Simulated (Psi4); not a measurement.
# UBHLYP/def2-SVPD (core potential) run of InCl2O (SMILES [O][In]([Cl])[Cl])

Aim: the vertical electron affinity of InCl2O at UBHLYP/def2-SVPD (core potential), from 2 runs. The job is set up through a Python script.

Program for the calculation: Psi4 1.11.

6 further runs of the same task are left out: 4 that didn't finish, 2 set aside as unsound or not needed.

**1. The system as given**

InCl2O has 4 atoms, charge 0, and is taken as a doublet. SMILES: `[O][In]([Cl])[Cl]`. The coordinates come from a PBE0-D4/def2-TZVP relaxation.

Bond lengths: O1–In2 1.989 Å, In2–Cl3 2.293 Å, In2–Cl4 2.293 Å. Angles: O1–In2–Cl3 119.2°, O1–In2–Cl4 119.2°, Cl3–In2–Cl4 121.6°.

**2. Energy and gradient at UBHLYP/def2-SVPD (core potential)**

Input file cl2ino.xyz:

```xyz
4
Cl2InO
O      0.606300     1.014000     1.667600
In     0.031700     0.016000     0.045400
Cl     0.741600    -2.145000    -0.248200
Cl    -1.324100     1.054700    -1.485200
```

Input file cl2ino.py:

```python
import psi4

psi4.set_memory(2200000000)
psi4.set_num_threads(1)
psi4.set_output_file('cl2ino.out', False)

with open('cl2ino.xyz') as f:
    atoms = ''.join(f.readlines()[2:])
molecule = psi4.geometry('0 2\n' + atoms + 'symmetry c1')

psi4.set_options({
    'basis': 'def2-SVPD',
    'reference': 'uks',
    'puream': True,
    'e_convergence': 1e-09,
    'd_convergence': 1e-08,
    'scf_type': 'pk',
    'dft_radial_points': 99,
    'dft_spherical_points': 590,
    'maxiter': 100,
})

e, wfn = psi4.gradient('bhhlyp', return_wfn=True)
psi4.oeprop(wfn, 'DIPOLE', 'MULLIKEN_CHARGES', 'WIBERG_LOWDIN_INDICES')
print('gradient / Eh bohr^-1')
print(e.np.round(6))
print(f'energy = {wfn.energy():.10f} Eh')
```

Run with:

```sh
$ python cl2ino.py
```

cl2ino.out, shortened:

```text
[...]
    !!!  WARNING: ECP capability is in beta. Please check occupations closely.  !!!
[...]
  Running in c1 symmetry.
[...]
  Nuclear repulsion =  286.555074893542837
[...]
  Multiplicity = 2
[...]
  Nalpha       = 32
  Nbeta        = 31
[...]
    Number of basis functions: 109
[...]
   @UKS iter   1: -1184.67580916931252   -7.28564e-01   8.83925e-03 ADIIS/DIIS
[...]
   @UKS iter  25: -1185.34091650841310   -2.04636e-11   5.56461e-09 DIIS
[...]
   @S^2 Observed:                7.569728362E-01
[...]
    Orbital Energies [Eh]
    ---------------------
    Alpha Occupied:
       1A   -102.793063     2A   -102.793047     3A    -19.766822
       4A     -9.904462     5A     -9.904451     6A     -7.560611
       7A     -7.560597     8A     -7.555915     9A     -7.555905
      10A     -7.555501    11A     -7.555491    12A     -5.036259
      13A     -3.388204    14A     -3.383577    15A     -3.380853
      16A     -1.116914    17A     -0.989116    18A     -0.987692
      19A     -0.959903    20A     -0.957547    21A     -0.943570
      22A     -0.913076    23A     -0.904996    24A     -0.532918
      25A     -0.518497    26A     -0.455994    27A     -0.442841
      28A     -0.440747    29A     -0.413592    30A     -0.404326
      31A     -0.404046    32A     -0.400629
[...]
  @UKS Final Energy: -1185.34091650841310
   => Energetics <=
    Nuclear Repulsion Energy =            286.5550748935428373
    One-Electron Energy =               -2279.4887342315969363
    Two-Electron Energy =                 849.7457710210200048
    DFT Exchange-Correlation Energy =     -42.1530281913793274
    Empirical Dispersion Energy =           0.0000000000000000
    VV10 Nonlocal Energy =                  0.0000000000000000
    Total Energy =                      -1185.3409165084131018
[...]
  -Total Gradient:
     Atom            X                  Y                   Z
    ------   -----------------  -----------------  -----------------
       1       -0.002474206695    -0.004299682946    -0.006988896385
       2       -0.000683797698    -0.001160226267    -0.001907763197
       3       -0.003564469130     0.010684254260     0.001359664266
       4        0.006716891930    -0.005233989773     0.007521327811
[...]
 Multipole Moments:
 ------------------------------------------------------------------------------------
     Multipole            Electronic (a.u.)      Nuclear  (a.u.)        Total (a.u.)
 ------------------------------------------------------------------------------------
 L = 1.  Multiply by 2.5417464519 to convert [e a0] to [Debye]
 Dipole X            :          4.0759650           -4.1223022           -0.0463372
 Dipole Y            :          7.0850756           -7.1651270           -0.0800514
 Dipole Z            :         11.5157846          -11.6460658           -0.1302812
 Magnitude           :                                                    0.1597765
[...]
  Mulliken Charges: (a.u.)
   Center  Symbol    Alpha    Beta     Spin     Total
       1     O     4.83055  3.77579  1.05476 -0.60634
       2    IN     9.61487  9.66913 -0.05426  1.71601
       3    CL     8.77730  8.77755 -0.00025 -0.55484
       4    CL     8.77729  8.77754 -0.00025 -0.55483
   Total alpha = 32.00000, Total beta = 31.00000, Total charge =  0.00000
  Wiberg Bond Indices using Orthogonal Lowdin Orbitals:
  Total Bond Index:
  Irrep: 1 Size: 4 x 4
[...]
```

The script printed:

```text
gradient / Eh bohr^-1
[[-0.002474 -0.0043   -0.006989]
 [-0.000684 -0.00116  -0.001908]
 [-0.003564  0.010684  0.00136 ]
 [ 0.006717 -0.005234  0.007521]]
energy = -1185.3409165084 Eh
```

Run time: 64 s. Hardware: 1 thread of Intel Xeon Platinum 8259CL at 2.50GHz (Skylake/Cascade Lake), shared host; peak memory 0.75 GiB.

**3. The singlet anion**

Input file job.py:

```python
import psi4

psi4.set_memory('2200 MB')
psi4.set_num_threads(1)
psi4.core.set_output_file('psi4.out', False)

m = psi4.geometry("""
-1 1
O      0.606300     1.014000     1.667600
In     0.031700     0.016000     0.045400
Cl     0.741600    -2.145000    -0.248200
Cl    -1.324100     1.054700    -1.485200
units angstrom
symmetry c1
""")

options = {'basis': 'def2-SVPD', 'puream': True, 'e_convergence': 1e-09, 'd_convergence': 1e-08, 'scf_type': 'pk', 'dft_radial_points': 99, 'dft_spherical_points': 590}
psi4.set_options(options)

result, w = psi4.gradient('bhhlyp', return_wfn=True)
psi4.oeprop(w, 'DIPOLE', 'MULLIKEN_CHARGES', 'LOWDIN_CHARGES')
print('gradient / Eh bohr^-1')
print(result.np.round(6))
print(f'energy = {w.energy():.10f} Eh')
for k, v in sorted(psi4.core.scalar_variables().items()):
    print(f'{k:45s} {v:18.10f}')
```

Run with:

```sh
$ python job.py
```

psi4.out, shortened:

```text
[...]
    !!!  WARNING: ECP capability is in beta. Please check occupations closely.  !!!
[...]
  Running in c1 symmetry.
[...]
  Nuclear repulsion =  286.555074893542837
[...]
  Multiplicity = 1
[...]
  Nalpha       = 32
  Nbeta        = 32
[...]
    Number of basis functions: 109
[...]
   @RKS iter   1: -1184.94657371963535   -9.99329e-01   9.02548e-03 DIIS/ADIIS
[...]
   @RKS iter  15: -1185.43641480041765   -1.81899e-12   4.15837e-09 DIIS
[...]
  @RKS Final Energy: -1185.43641480041765
   => Energetics <=
    Nuclear Repulsion Energy =            286.5550748935428373
    One-Electron Energy =               -2292.8083687832759097
    Two-Electron Energy =                 863.1103398982180579
    DFT Exchange-Correlation Energy =     -42.2934608089028359
    Empirical Dispersion Energy =           0.0000000000000000
    VV10 Nonlocal Energy =                  0.0000000000000000
    Total Energy =                      -1185.4364148004176513
[...]
  -Total Gradient:
     Atom            X                  Y                   Z
    ------   -----------------  -----------------  -----------------
       1        0.009982504292     0.017334834256     0.028177394129
       2       -0.025086964749    -0.043551131372    -0.070812154234
       3       -0.007234741389     0.036000601162     0.012454377913
       4        0.022334008007    -0.009793275181     0.030165811255
[...]
 Multipole Moments:
 ------------------------------------------------------------------------------------
     Multipole            Electronic (a.u.)      Nuclear  (a.u.)        Total (a.u.)
 ------------------------------------------------------------------------------------
 L = 1.  Multiply by 2.5417464519 to convert [e a0] to [Debye]
 Dipole X            :          3.5296884           -4.1223022           -0.5926138
 Dipole Y            :          6.1362057           -7.1651270           -1.0289212
 Dipole Z            :          9.9734071          -11.6460658           -1.6726588
 Magnitude           :                                                    2.0512575
[...]
```

Standard output:

```text
gradient / Eh bohr^-1
[[ 0.009983  0.017335  0.028177]
 [-0.025087 -0.043551 -0.070812]
 [-0.007235  0.036001  0.012454]
 [ 0.022334 -0.009793  0.030166]]
energy = -1185.4364148004 Eh
CURRENT ENERGY                                  -1185.4364148004
CURRENT REFERENCE ENERGY                        -1185.4364148004
DD SOLVATION ENERGY                                 0.0000000000
DFT FUNCTIONAL TOTAL ENERGY                     -1185.4364148004
DFT TOTAL ENERGY                                -1185.4364148004
DFT VV10 ENERGY                                     0.0000000000
DFT XC ENERGY                                     -42.2934608089
GRID ELECTRONS ALPHA                               32.0000002483
GRID ELECTRONS BETA                                32.0000002483
GRID ELECTRONS TOTAL                               64.0000004967
NUCLEAR REPULSION ENERGY                          286.5550748935
ONE-ELECTRON ENERGY                             -2292.8083687833
PCM POLARIZATION ENERGY                             0.0000000000
PE ENERGY                                           0.0000000000
SCF ITERATION ENERGY                            -1185.4364148004
SCF ITERATIONS                                     15.0000000000
SCF TOTAL ENERGY                                -1185.4364148004
TWO-ELECTRON ENERGY                               863.1103398982
XC GRID RADIAL POINTS                              99.0000000000
XC GRID SPHERICAL POINTS                          590.0000000000
XC GRID TOTAL POINTS                           225605.0000000000
```

It took 32 s on 1 thread of Intel Xeon Platinum 8259CL at 2.50GHz (Skylake/Cascade Lake), shared host; peak memory 0.75 GiB.

**4. Outcome**

At UBHLYP/def2-SVPD (core potential):

| quantity | value |
| --- | --- |
| doublet InCl2O: total energy | -1185.34092 Eh |
| doublet InCl2O: dipole moment | 0.41 D |
| doublet InCl2O: HOMO energy (highest over α and β) | -10.78 eV |
| doublet InCl2O: LUMO energy (lowest over α and β) | -2.85 eV |
| doublet InCl2O: ⟨S²⟩ | 0.757 |
| doublet InCl2O: largest force on an atom | 0.584 eV/Å |
| singlet anion: total energy | -1185.43641 Eh |
| singlet anion: HOMO energy | -2.96 eV |
| singlet anion: LUMO energy | 2.85 eV |
| singlet anion: HOMO–LUMO gap (to an unbound level, set by the basis) | 5.81 eV |
| singlet anion: largest force on an atom | 4.465 eV/Å |
| vertical electron affinity (to the singlet anion) | 2.599 eV |

What this shows: At fixed nuclei the extra electron is bound by 2.60 eV (60 kcal/mol). The largest force (doublet InCl2O) is 0.58 eV/Å: the shape isn't a stationary point for this species at this level.
